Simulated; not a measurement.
# SrAg2B2: what a guessed cell relaxes into

The task: take a trial cell of SrAg2B2 to zero force and stress.

Computed with an electronic-structure code (DFT PBE, scalar-relativistic, plane waves, PAW, unless a step's input says otherwise).

### 1 Starting point

Symmetry: P-6m2, No. 187, hexagonal system. Conventional cell: a = 4.512 Å, b = 4.512 Å, c = 4.688 Å, α = 90.00°, β = 90.00°, γ = 120.00°. Sr (site symmetry -6m2) is surrounded by 2 B at 2.34 Å and 6 Ag at 2.61 Å. Ag (site symmetry -6m2) has 3 Sr at 2.61 Å and 3 Ag at 2.61 Å as nearest neighbours. Around Ag (site symmetry -6m2) lie 2 B at 2.34 Å and 3 Ag at 2.61 Å and 3 Sr at 2.61 Å. B (site symmetry -6m2) has 2 Ag at 2.34 Å as nearest neighbours. Around B (site symmetry -6m2) lie 2 Sr at 2.34 Å.

Coordinates:

```xyz
5
Lattice="4.5120 0.0000 0.0000 -2.2560 3.9075 0.0000 0.0000 0.0000 4.6877" Properties=species:S:1:pos:R:3 pbc="T T T"
Sr    0.0000    2.6050    2.3438
Ag    0.0000    0.0000    2.3438
Ag    2.2560    1.3025    2.3438
B     2.2560    1.3025    0.0000
B     0.0000    2.6050    0.0000
```

A structure generator made this guess: random cell by space group and Wyckoff sites (P-6m2, No. 187). Its size is a rough estimate.

### 2 The guess as it stands, on a coarse mesh

The input, input.yaml:

```yaml
crystal:
  lattice:
    - [4.51203988, 0.0, 0.0]
    - [-2.25601994, 3.90754116, 0.0]
    - [0.0, 0.0, 4.68767526]
  atoms:
    - { symbol: Sr, position: [0.33333333, 0.66666667, 0.5] }
    - { symbol: Ag, position: [0.0, 0.0, 0.5] }
    - { symbol: Ag, position: [0.66666667, 0.33333333, 0.5] }
    - { symbol: B, position: [0.66666667, 0.33333333, 0.0] }
    - { symbol: B, position: [0.33333333, 0.66666667, 0.0] }
basis:
  ecutwfc: 420
kpoints:
  mp_grid: { grid: [6, 6, 4] }
hamiltonian:
  xc: pbe
scf:
  occupations: { method: gaussian, width: 0.1 }
  lower_state_search: "off"
output:
  forces: true
  stress: true
  eigenvalues: true
```

Command:

```console
$ dft run input.yaml --threads 1 --pin off --max-ram 2560MiB --backend cpu --events-out ev --progress --plain --runs-dir out
```

The log of the run, cut to the lines that bear on the results:

```text
Warning: RAYON_NUM_THREADS=1 ignored (pool sized by the plan → 1); use --threads N
[...]
Pseudopotentials: kind: paw
Pseudopotential: Sr, paw, valence charge 10, recommended cutoff 420 eV (normal), Sr.paw
Pseudopotential: Ag, paw, valence charge 19, recommended cutoff 420 eV (normal), Ag.paw
Pseudopotential: B, paw, valence charge 3, recommended cutoff 420 eV (normal), B.paw
Functional definition: PBE
[...]
Crystal: 5 atoms, lattice volume = 82.648 Å³
Basis set: ecut = 420 eV, 1617 PW (Γ), exchange–correlation on 64×64×64 points (8 copies of the dense FFT grid, shifted against one another)
Bands: 33, of which v1, the nominal top of the filled ones, is band 27 counted from 1 (26 counted from 0)
Symmetry: 12 space group operations
Space group: P-6m2 (ITA 187), of the structure as read, at distance tolerance 4.4e-5 Å
k-points: 21 of 144 (time reversal used)
[...]
SCF iter   1: F=—  HF=-19026.843953 eV  |F-HF|=—  |Δ(HF+E_count)|=         —  Δρ=5.12e-3  dr2=1.66e-2  ethr=1.77e-3  ⟨swp⟩=6.3  Hψ=3244  notcnv=0
[...]
SCF iter   7: F=-19026.845369 eV  HF=-19026.845369 eV  |F-HF|=2.40e-8  |Δ(HF+E_count)|=   2.10e-8  Δρ=6.04e-6  dr2=2.72e-8  ethr=1.85e-10  ⟨swp⟩=9.6  Hψ=3296  notcnv=0
[...]
SCF converged after 7 iterations
Free energy (F): -19026.845369 eV
[...]
E sigma→0 (E₀):  -19026.841821 eV
Entropy (-TS):   -0.007095 eV (-1.419 meV/atom)
Fermi energy:    11.843160 eV
[...]
--- Forces (eV/Å), atoms counted from 1 ---
  atom   1  Sr     0.00000000    -0.00000000     0.00000000
  atom   2  Ag    -0.00000000     0.00000000     0.00000000
  atom   3  Ag     0.00000000    -0.00000000     0.00000000
  atom   4  B      0.00000000     0.00000000     0.00000000
  atom   5  B      0.00000000    -0.00000000     0.00000000
[...]
--- Stress (GPa, compression-positive) ---
       34.138274      -0.000000       0.000000
        0.000000      34.138274       0.000000
        0.000000       0.000000       4.714383
  P = ⅓ Tr σ = 24.3303 GPa (243.303 kbar)
--- Band table (eV; the first three rows and the last of 21) ---
[...]
```

Wall time 3.2 s (1 thread of Intel Xeon Platinum 8488C (Sapphire Rapids), shared host); peak memory 0.4 GiB.

Read-out: pressure 24.3 GPa, largest force 0.00 eV/Å, gap on this mesh none (metal). A cheap, loose relaxation comes first.

### 3 Rough relaxation on the coarse mesh

Changes to input.yaml since step 2:

```diff
@@ -24 +24,6 @@
   eigenvalues: true
+relax:
+  adjacent_minimum: "off"
+  f_tol: 0.04
+  max_steps: 70
+  cell: { stress_tol: 0.4 }
```

Command:

```console
$ dft run input.yaml --threads 1 --pin off --max-ram 2560MiB --backend cpu --events-out ev --progress --plain --runs-dir out
```

The log of the run:

```text
Warning: RAYON_NUM_THREADS=1 ignored (pool sized by the plan → 1); use --threads N
Engine: dft, x86_64-unknown-linux-gnu
Pseudopotentials: kind: paw
Pseudopotential: Sr, paw, valence charge 10, recommended cutoff 420 eV (normal), Sr.paw
Pseudopotential: Ag, paw, valence charge 19, recommended cutoff 420 eV (normal), Ag.paw
Pseudopotential: B, paw, valence charge 3, recommended cutoff 420 eV (normal), B.paw
Functional definition: PBE
  parameter kappa = 0.804
  parameter beta = 0.06672455060314922
  exchange = pbe_x(kappa = kappa, mu = beta*pi^2/3)
  correlation = pbe_c(beta = beta)
Crystal: 5 atoms, lattice volume = 82.648 Å³
Basis set: ecut = 420 eV, 1617 PW (Γ), exchange–correlation on 64×64×64 points (8 copies of the dense FFT grid, shifted against one another)
Bands: 33, of which v1, the nominal top of the filled ones, is band 27 counted from 1 (26 counted from 0)
Symmetry: 12 space group operations
Space group: P-6m2 (ITA 187), of the structure as read, at distance tolerance 4.4e-5 Å
k-points: 21 of 144 (time reversal used)
Non-local potential: Sr, projectors of the file, l = 0: 3, l = 1: 2, l = 2: 2
Non-local potential: Ag, projectors of the file, l = 0: 3, l = 1: 2, l = 2: 2, l = 3: 1
Non-local potential: B, projectors of the file, l = 0: 2, l = 1: 2, l = 2: 1
PAW form: soft (Blöchl's): semilocal exchange-correlation on the pseudo side does not see the compensation charge
PAW one-centre angular grid: Sr, 110 points (default); XC on 64 Gauss nodes
PAW one-centre angular grid: Ag, 590 points (default); XC on 64 Gauss nodes
PAW one-centre angular grid: B, 110 points (default); XC on 64 Gauss nodes
Initial density: superposition of atomic densities (neutral atoms: chi_scale 0, normalization atom), corrected by the library's trained network
Initial wavefunctions: pseudopotential atomic-orbital guess
Functional: x = pbe(κ = 0.804, μ = 0.2195149727645171), c = pbe(β = 0.06672455060314922)
SCF iter   1: F=—  HF=-19026.843953 eV  |F-HF|=—  |Δ(HF+E_count)|=         —  Δρ=5.12e-3  dr2=1.66e-2  ethr=1.77e-3  ⟨swp⟩=6.3  Hψ=3244  notcnv=0
preconditioner: auto → LDOS  [insulator: Δε(μ)=0.143 eV  Ē_g=9.620 eV  σ=0.100 eV  W_gap=0.69  n_scr=20 (ndim 8)  ℏωp=24.5 eV  f_vac=0.023  D(μ)=1.40/eV (n_scr^D=8)  ε∞_Penn≈7.5  β→1.0]
SCF iter   2: F=—  HF=-19026.848206 eV  |F-HF|=—  |Δ(HF+E_count)|=   4.25e-3  Δρ=3.98e-3  dr2=1.06e-2  ethr=3.08e-5  ⟨swp⟩=2.0  Hψ=1417  notcnv=0  defer=3
SCF iter   3: F=—  HF=-19026.845887 eV  |F-HF|=—  |Δ(HF+E_count)|=   2.32e-3  Δρ=1.60e-3  dr2=1.96e-3  ethr=1.95e-5  ⟨swp⟩=2.0  Hψ=1204  notcnv=0  defer=3
SCF iter   4: F=—  HF=-19026.845392 eV  |F-HF|=—  |Δ(HF+E_count)|=   4.94e-4  Δρ=3.11e-4  dr2=8.81e-5  ethr=3.63e-6  ⟨swp⟩=2.0  Hψ=917  notcnv=0  defer=3
SCF iter   5: F=—  HF=-19026.845369 eV  |F-HF|=—  |Δ(HF+E_count)|=   2.33e-5  Δρ=5.80e-5  dr2=2.82e-6  ethr=1.63e-7  ⟨swp⟩=2.0  Hψ=965  notcnv=0  defer=3
SCF iter   6: F=—  HF=-19026.845369 eV  |F-HF|=—  |Δ(HF+E_count)|=   2.26e-7  Δρ=1.28e-5  dr2=1.39e-7  ethr=5.22e-9  ⟨swp⟩=2.1  Hψ=1104  notcnv=0  defer=3
SCF iter   7: F=-19026.845369 eV  HF=-19026.845369 eV  |F-HF|=2.40e-8  |Δ(HF+E_count)|=   2.10e-8  Δρ=6.04e-6  dr2=2.72e-8  ethr=1.85e-10  ⟨swp⟩=9.6  Hψ=3296  notcnv=0
SCF 1 converged in 7 iterations: F = -19026.845369 eV  dr2 = 2.72e-8
relax step   1: F+E_penalty+E_count = -19026.84536906 eV  Δ(F+E_penalty+E_count) = +0.000e0 eV  max|allowed force component| = 1.628e-16 eV/Å  Δτ_max = 0.0000 Å  P = +24.330 GPa  Ω = 82.648 Å³  (7 SCF iters, dr2 threshold 1.00e-7 eV, accepted)
Crystal: 5 atoms, lattice volume = 91.539 Å³
Basis set: ecut = 420 eV, 1797 PW (Γ), exchange–correlation on 64×64×64 points (8 copies of the dense FFT grid, shifted against one another)
Initial density: handed on by an earlier stage of this run
Initial wavefunctions: those handed on with the density
iter 1 solved again at ethr=3.48e-4 eV; its pass at ethr=3.10e-3 eV (dr2=1.88e-1 eV) is discarded
SCF iter   1: F=—  HF=-19028.177044 eV  |F-HF|=—  |Δ(HF+E_count)|=         —  Δρ=1.01e-2  dr2=1.89e-1  ethr=3.48e-4  ⟨swp⟩=1.0  Hψ=3850  notcnv=0
preconditioner: auto → LDOS  [insulator: Δε(μ)=0.233 eV  Ē_g=9.238 eV  σ=0.100 eV  W_gap=0.77  n_scr=20 (ndim 8)  ℏωp=23.3 eV  f_vac=0.030  D(μ)=1.89/eV (n_scr^D=8)  ε∞_Penn≈7.4  β→1.0]
SCF iter   2: F=—  HF=-19028.157286 eV  |F-HF|=—  |Δ(HF+E_count)|=   1.98e-2  Δρ=1.22e-2  dr2=1.11e-1  ethr=3.48e-4  ⟨swp⟩=2.6  Hψ=1324  notcnv=0
SCF iter   3: F=—  HF=-19028.128693 eV  |F-HF|=—  |Δ(HF+E_count)|=   2.86e-2  Δρ=2.08e-3  dr2=5.07e-3  ethr=2.06e-4  ⟨swp⟩=2.0  Hψ=1402  notcnv=0  defer=8
SCF iter   4: F=—  HF=-19028.127639 eV  |F-HF|=—  |Δ(HF+E_count)|=   1.05e-3  Δρ=5.09e-4  dr2=2.39e-4  ethr=9.39e-6  ⟨swp⟩=2.0  Hψ=937  notcnv=0  defer=8
SCF iter   5: F=—  HF=-19028.127609 eV  |F-HF|=—  |Δ(HF+E_count)|=   3.07e-5  Δρ=2.95e-4  dr2=7.77e-5  ethr=4.43e-7  ⟨swp⟩=2.0  Hψ=1194  notcnv=0  defer=8
SCF iter   6: F=—  HF=-19028.127595 eV  |F-HF|=—  |Δ(HF+E_count)|=   1.41e-5  Δρ=4.03e-5  dr2=1.12e-6  ethr=1.44e-7  ⟨swp⟩=2.0  Hψ=934  notcnv=0  defer=8
SCF iter   7: F=-19028.127595 eV  HF=-19028.127595 eV  |F-HF|=2.09e-9  |Δ(HF+E_count)|=   4.81e-7  Δρ=6.10e-6  dr2=2.60e-8  ethr=9.26e-10  ⟨swp⟩=9.0  Hψ=3288  notcnv=0
SCF 2 converged in 7 iterations: F = -19028.127595 eV  dr2 = 2.60e-8
relax step   2: F+E_penalty+E_count = -19028.12759521 eV  Δ(F+E_penalty+E_count) = -1.282e0 eV  max|allowed force component| = 7.286e-17 eV/Å  Δτ_max = 0.0000 Å  P = +11.903 GPa  Ω = 91.539 Å³  energy of the carried Pulay correction = -3.722e-3 eV  (7 SCF iters, dr2 threshold 5.00e-7 eV, accepted)
Crystal: 5 atoms, lattice volume = 101.128 Å³
Basis set: ecut = 420 eV, 1989 PW (Γ), exchange–correlation on 64×64×64 points (8 copies of the dense FFT grid, shifted against one another)
iter 1 solved again at ethr=3.74e-4 eV; its pass at ethr=3.10e-3 eV (dr2=2.02e-1 eV) is discarded
SCF iter   1: F=—  HF=-19028.789254 eV  |F-HF|=—  |Δ(HF+E_count)|=         —  Δρ=9.87e-3  dr2=2.03e-1  ethr=3.74e-4  ⟨swp⟩=1.0  Hψ=3926  notcnv=0
preconditioner: auto → LDOS  [insulator: Δε(μ)=0.162 eV  Ē_g=8.779 eV  σ=0.100 eV  W_gap=0.67  n_scr=20 (ndim 8)  ℏωp=22.2 eV  f_vac=0.034  D(μ)=2.11/eV (n_scr^D=8)  ε∞_Penn≈7.4  β→1.0]
SCF iter   2: F=—  HF=-19028.772969 eV  |F-HF|=—  |Δ(HF+E_count)|=   1.63e-2  Δρ=1.29e-2  dr2=1.43e-1  ethr=3.74e-4  ⟨swp⟩=2.9  Hψ=1385  notcnv=0
SCF iter   3: F=—  HF=-19028.736677 eV  |F-HF|=—  |Δ(HF+E_count)|=   3.63e-2  Δρ=1.03e-3  dr2=1.66e-3  ethr=2.65e-4  ⟨swp⟩=2.0  Hψ=1223  notcnv=0  defer=12
SCF iter   4: F=—  HF=-19028.736619 eV  |F-HF|=—  |Δ(HF+E_count)|=   5.80e-5  Δρ=3.26e-4  dr2=8.43e-5  ethr=3.08e-6  ⟨swp⟩=2.0  Hψ=954  notcnv=0  defer=12
SCF iter   5: F=—  HF=-19028.736627 eV  |F-HF|=—  |Δ(HF+E_count)|=   8.46e-6  Δρ=2.20e-4  dr2=4.33e-5  ethr=1.56e-7  ⟨swp⟩=2.0  Hψ=1211  notcnv=0  defer=12
SCF iter   6: F=—  HF=-19028.736617 eV  |F-HF|=—  |Δ(HF+E_count)|=   1.00e-5  Δρ=3.21e-5  dr2=7.56e-7  ethr=8.01e-8  ⟨swp⟩=2.4  Hψ=1129  notcnv=0  defer=12
SCF iter   7: F=-19028.736617 eV  HF=-19028.736617 eV  |F-HF|=9.40e-9  |Δ(HF+E_count)|=   3.95e-7  Δρ=4.97e-6  dr2=1.84e-8  ethr=9.26e-10  ⟨swp⟩=8.5  Hψ=2955  notcnv=0
SCF 3 converged in 7 iterations: F = -19028.736617 eV  dr2 = 1.84e-8
relax step   3: F+E_penalty+E_count = -19028.73661735 eV  Δ(F+E_penalty+E_count) = -6.090e-1 eV  max|allowed force component| = 1.915e-16 eV/Å  Δτ_max = 0.0000 Å  P = +4.190 GPa  Ω = 101.128 Å³  energy of the carried Pulay correction = -7.339e-3 eV  (7 SCF iters, dr2 threshold 5.00e-7 eV, accepted)
[... 12 lines left out ...]
relax step   4: F+E_penalty+E_count = -19028.87037134 eV  Δ(F+E_penalty+E_count) = -1.338e-1 eV  max|allowed force component| = 1.206e-16 eV/Å  Δτ_max = 0.0000 Å  P = +1.032 GPa  Ω = 107.041 Å³  energy of the carried Pulay correction = -9.395e-3 eV  (7 SCF iters, dr2 threshold 5.00e-7 eV, accepted)
[... 11 lines left out ...]
relax step   5: F+E_penalty+E_count = -19028.88249357 eV  Δ(F+E_penalty+E_count) = -1.212e-2 eV  max|allowed force component| = 1.490e-16 eV/Å  Δτ_max = 0.0000 Å  P = +0.001 GPa  Ω = 109.374 Å³  energy of the carried Pulay correction = -1.018e-2 eV  (6 SCF iters, dr2 threshold 5.00e-7 eV, accepted)
[... 12 lines left out ...]
relax step   6: F+E_penalty+E_count = -19028.92867744 eV  Δ(F+E_penalty+E_count) = -4.618e-2 eV  max|allowed force component| = 1.527e-16 eV/Å  Δτ_max = 0.0000 Å  P = +0.689 GPa  Ω = 109.374 Å³  stress off target by 8.11e-1 GPa  SCF on the basis re-selected at this cell (its energy is not comparable with the rows above)  (7 SCF iters)
[... 13 lines left out ...]
relax step   7: F+E_penalty+E_count = -19028.93272762 eV  Δ(F+E_penalty+E_count) = -4.050e-3 eV  max|allowed force component| = 1.480e-16 eV/Å  Δτ_max = 0.0000 Å  P = +0.115 GPa  Ω = 111.063 Å³  energy of the carried Pulay correction = -5.495e-4 eV  (7 SCF iters, dr2 threshold 5.00e-7 eV, accepted)
iter 1 solved again at ethr=1.65e-6 eV; its pass at ethr=3.10e-3 eV (dr2=8.89e-4 eV) is discarded
SCF iter   1: F=—  HF=-19028.933244 eV  |F-HF|=—  |Δ(HF+E_count)|=         —  Δρ=2.84e-5  dr2=1.98e-7  ethr=1.65e-6  ⟨swp⟩=3.0  Hψ=4936  notcnv=0
eigensolver tolerance schedule: the retry pair's looser diagonalisation over-reported the residual by 4488.74 of it (diagonalisation noise at an unbounded share of the residual, at the tolerance the schedule requests for it); recorded, not acted on — ethr = c·dr2/N_el stays at c = 1.0e-1
preconditioner: auto → LDOS  [metal: Δε(μ)=0.063 eV  Ē_g=8.271 eV  σ=0.100 eV  W_gap=0.34  n_scr=26 (ndim 8)  ℏωp=21.1 eV  f_vac=0.036  D(μ)=3.26/eV (n_scr^D=20)  β→1.0]
SCF iter   2: F=—  HF=-19028.933235 eV  |F-HF|=—  |Δ(HF+E_count)|=   9.11e-6  Δρ=1.39e-5  dr2=1.79e-7  ethr=3.66e-10  ⟨swp⟩=3.5  Hψ=1669  notcnv=0
SCF iter   3: F=—  HF=-19028.933235 eV  |F-HF|=—  |Δ(HF+E_count)|=   4.40e-8  Δρ=6.14e-6  dr2=3.12e-8  ethr=3.32e-10  ⟨swp⟩=2.0  Hψ=1211  notcnv=0
SCF iter   4: F=—  HF=-19028.933235 eV  |F-HF|=—  |Δ(HF+E_count)|=   2.65e-9  Δρ=1.92e-6  dr2=4.31e-9  ethr=5.78e-11  ⟨swp⟩=2.5  Hψ=1245  notcnv=0
SCF iter   5: F=-19028.933235 eV  HF=-19028.933235 eV  |F-HF|=1.31e-9  |Δ(HF+E_count)|=  1.38e-10  Δρ=1.49e-6  dr2=2.01e-9  ethr=5.93e-12  ⟨swp⟩=6.4  Hψ=2747  notcnv=0
SCF 8 converged in 5 iterations: F = -19028.933235 eV  dr2 = 2.01e-9
relax step   8: F+E_penalty+E_count = -19028.93323529 eV  Δ(F+E_penalty+E_count) = -5.077e-4 eV  max|allowed force component| = 9.067e-17 eV/Å  Δτ_max = 0.0000 Å  P = +0.110 GPa  Ω = 111.063 Å³  stress off target by 1.74e-1 GPa  SCF on the basis re-selected at this cell (its energy is not comparable with the rows above)  (5 SCF iters)
basis re-selected at this cell: Δ(F+E_penalty+E_count) = -5.077e-4 eV, ΔP = -0.004 GPa vs the last step (what re-selecting the basis moved, of the pressure what is left beyond the Pulay correction that the steps carried, after the strain that the cell walked since its last selection, with what the two solves' SCF thresholds leave and, on support functions, any second-order correction that the steps lacked; it is no measure of the basis error at this ecutwfc). This SCF's stress stands 1.74e-1 GPa from its target on what of the cell is left free (relax.cell.stress_tol is 4.00e-1 GPa) and its largest allowed force component is 9.07e-17 eV/Å (relax.f_tol is 4.00e-2 eV/Å): within both
SCF converged after 5 iterations
Free energy (F): -19028.933235 eV
Harris-Foulkes:  -19028.933235 eV  (|F-HF|=1.31e-9)
Internal energy: -19028.916951 eV  (E = F + TS)
E sigma→0 (E₀):  -19028.925093 eV
Entropy (-TS):   -0.016284 eV (-3.257 meV/atom)
Fermi energy:    7.669013 eV
--- Per-component energies (eV) ---
  E_band       = -896.818197
  E_kinetic    = 1375.647815
  E_local      = -8056.881174  (includes V_loc(G=0)·N_el)
  E_nonlocal   = 390.546348
  E_hartree    = 3480.005412
  E_xc         = -599.063319
  E_vxc        = -697.131882  (∫ρ·V_xc dr)
  E_paw        = -10655.291079  (= ΣΔE_a)
  E_vpaw       = -869.010664  (= ΣTr[D̂ρ^β])
  E_aug_tail   = 0.000623  (compensation charges beyond the density's cutoff)
  E_ewald      = -4963.881578
  E_smearing   = -0.016284  (= −TS)
  E_closure    = -0.000000  (closes the sum)
  Σ components = -19028.933235   (vs F -19028.933235, Δ=0.00e0)
--- Forces (eV/Å), atoms counted from 1 ---
  atom   1  Sr     0.00000000    -0.00000000     0.00000000
  atom   2  Ag    -0.00000000     0.00000000     0.00000000
  atom   3  Ag     0.00000000    -0.00000000     0.00000000
  atom   4  B      0.00000000    -0.00000000     0.00000000
  atom   5  B      0.00000000     0.00000000     0.00000000
  max |Σ_I F_I| component: 8.33e-17 eV/Å
--- Stress (GPa, compression-positive) ---
        0.174222       0.000000       0.000000
       -0.000000       0.174222       0.000000
        0.000000       0.000000      -0.017220
  P = ⅓ Tr σ = 0.1104 GPa (1.104 kbar)
--- Band table (eV; the first three rows and the last of 21) ---
  k-point 0: bands = ["-84.5026", "-83.7730", "-47.9618", "-47.9618", "-47.9502", "-47.3263", "-47.3263", "-47.1492", "-26.6940", "-9.1040", "-8.8963", "-8.8963", "0.3978", "2.4067", "3.1473", "3.1473", "3.2250", "3.2250", "3.2355", "3.7101", "3.7101", "4.0136", "4.0136", "4.4880", "7.3844", "7.5002", "7.5002", "7.7534", "8.8897", "8.8897", "10.5098", "11.7277", "11.7277"]
  k-point 1: bands = ["-84.5026", "-83.7730", "-47.9618", "-47.9618", "-47.9502", "-47.3263", "-47.3263", "-47.1492", "-26.6937", "-9.1444", "-8.8917", "-8.8917", "0.9011", "2.5179", "3.1305", "3.1305", "3.1562", "3.1562", "3.4679", "3.7212", "3.7212", "3.9822", "3.9822", "4.6016", "5.2317", "7.5848", "7.5848", "8.6417", "8.8628", "8.8628", "9.7568", "11.1340", "11.1340"]
  k-point 2: bands = ["-84.5026", "-83.7730", "-47.9618", "-47.9618", "-47.9501", "-47.3263", "-47.3263", "-47.1493", "-26.6934", "-9.1839", "-8.8872", "-8.8872", "1.8517", "2.4967", "3.0531", "3.0531", "3.0757", "3.1554", "3.1554", "3.7311", "3.7311", "3.9495", "3.9495", "4.5520", "5.0050", "7.1248", "7.5220", "7.5220", "9.3439", "9.3439", "10.3462", "10.3462", "10.4446"]
  k-point 20: bands = ["-84.5026", "-83.7731", "-47.9620", "-47.9613", "-47.9501", "-47.3269", "-47.3261", "-47.1493", "-26.6912", "-9.1805", "-8.9001", "-8.8992", "2.3843", "2.5709", "2.6301", "2.7377", "2.7870", "3.0040", "3.2178", "3.8669", "4.0743", "4.1577", "4.1674", "4.2209", "5.9015", "6.5902", "6.7190", "7.2354", "8.7475", "8.8429", "10.3267", "11.6427", "12.3955"]
--- Relaxed structure (6 steps of the walk, 6 accepted, 2 SCFs on fresh bases) ---
  F+E_penalty+E_count = -19028.93323529 eV   max|allowed force component| = 9.067e-17 eV/Å   (the final SCF, on the basis selected at the relaxed cell)
  cell:  # Å, volume = 111.0629 Å³
    - [5.19693770757196, 3.191944966133142e-33, 0.0]
    - [-2.59846885378598, 4.500680076642581, 0.0]
    - [0.0, 0.0, 4.748354942845511]
  atoms:
    - { symbol: Sr, position: [0.3333333333333333, 0.6666666666666666, 0.5] }
    - { symbol: Ag, position: [-2.3628577790060297e-34, 4.497485765409859e-35, 0.5] }
    - { symbol: Ag, position: [0.6666666666666666, 0.3333333333333333, 0.5] }
    - { symbol: B, position: [0.6666666666666666, 0.3333333333333333, 0.0] }
    - { symbol: B, position: [0.3333333333333333, 0.6666666666666666, 0.0] }
```

Wall time 42 s (1 thread of Intel Xeon Platinum 8488C (Sapphire Rapids), shared host); peak memory 0.45 GiB.

Step by step:

| step | E - E(step 1) (eV/cell) | largest force component (eV/Å) | pressure (GPa) | volume (Å³) |
| --- | --- | --- | --- | --- |
| 1 | 0.0000 | 0.0000 | 24.33 | 82.65 |
| 2 | -1.2822 | 0.0000 | 11.90 | 91.54 |
| 3 | -1.8912 | 0.0000 | 4.19 | 101.13 |
| 4 | -2.0250 | 0.0000 | 1.03 | 107.04 |
| 5 | -2.0371 | 0.0000 | 0.00 | 109.37 |
| 6 | -2.0833 | 0.0000 | 0.69 | 109.37 |
| 7 | -2.0874 | 0.0000 | 0.11 | 111.06 |
| 8 | -2.0879 | 0.0000 | 0.11 | 111.06 |

Step 1 is the start. Steps 6, 8 each repeat the geometry before them on a plane-wave basis chosen anew, so the energy can jump there without any move.

|  | before | after | change |
| --- | --- | --- | --- |
| a (Å) | 4.512 | 5.197 | +15.2 % |
| b (Å) | 4.512 | 5.197 | +15.2 % |
| c (Å) | 4.688 | 4.748 | +1.3 % |
| volume (Å³/atom) | 16.53 | 22.21 | +34.4 % |
| shortest distance (Å) | 2.344 | 2.374 | +1.3 % |
| space group (0.01 Å) | P-6m2 | P-6m2 | same |

Forces and stress were held to the start's 12 operations: a distortion of lower symmetry was not tested.

(Continued in part 2 of 2.)
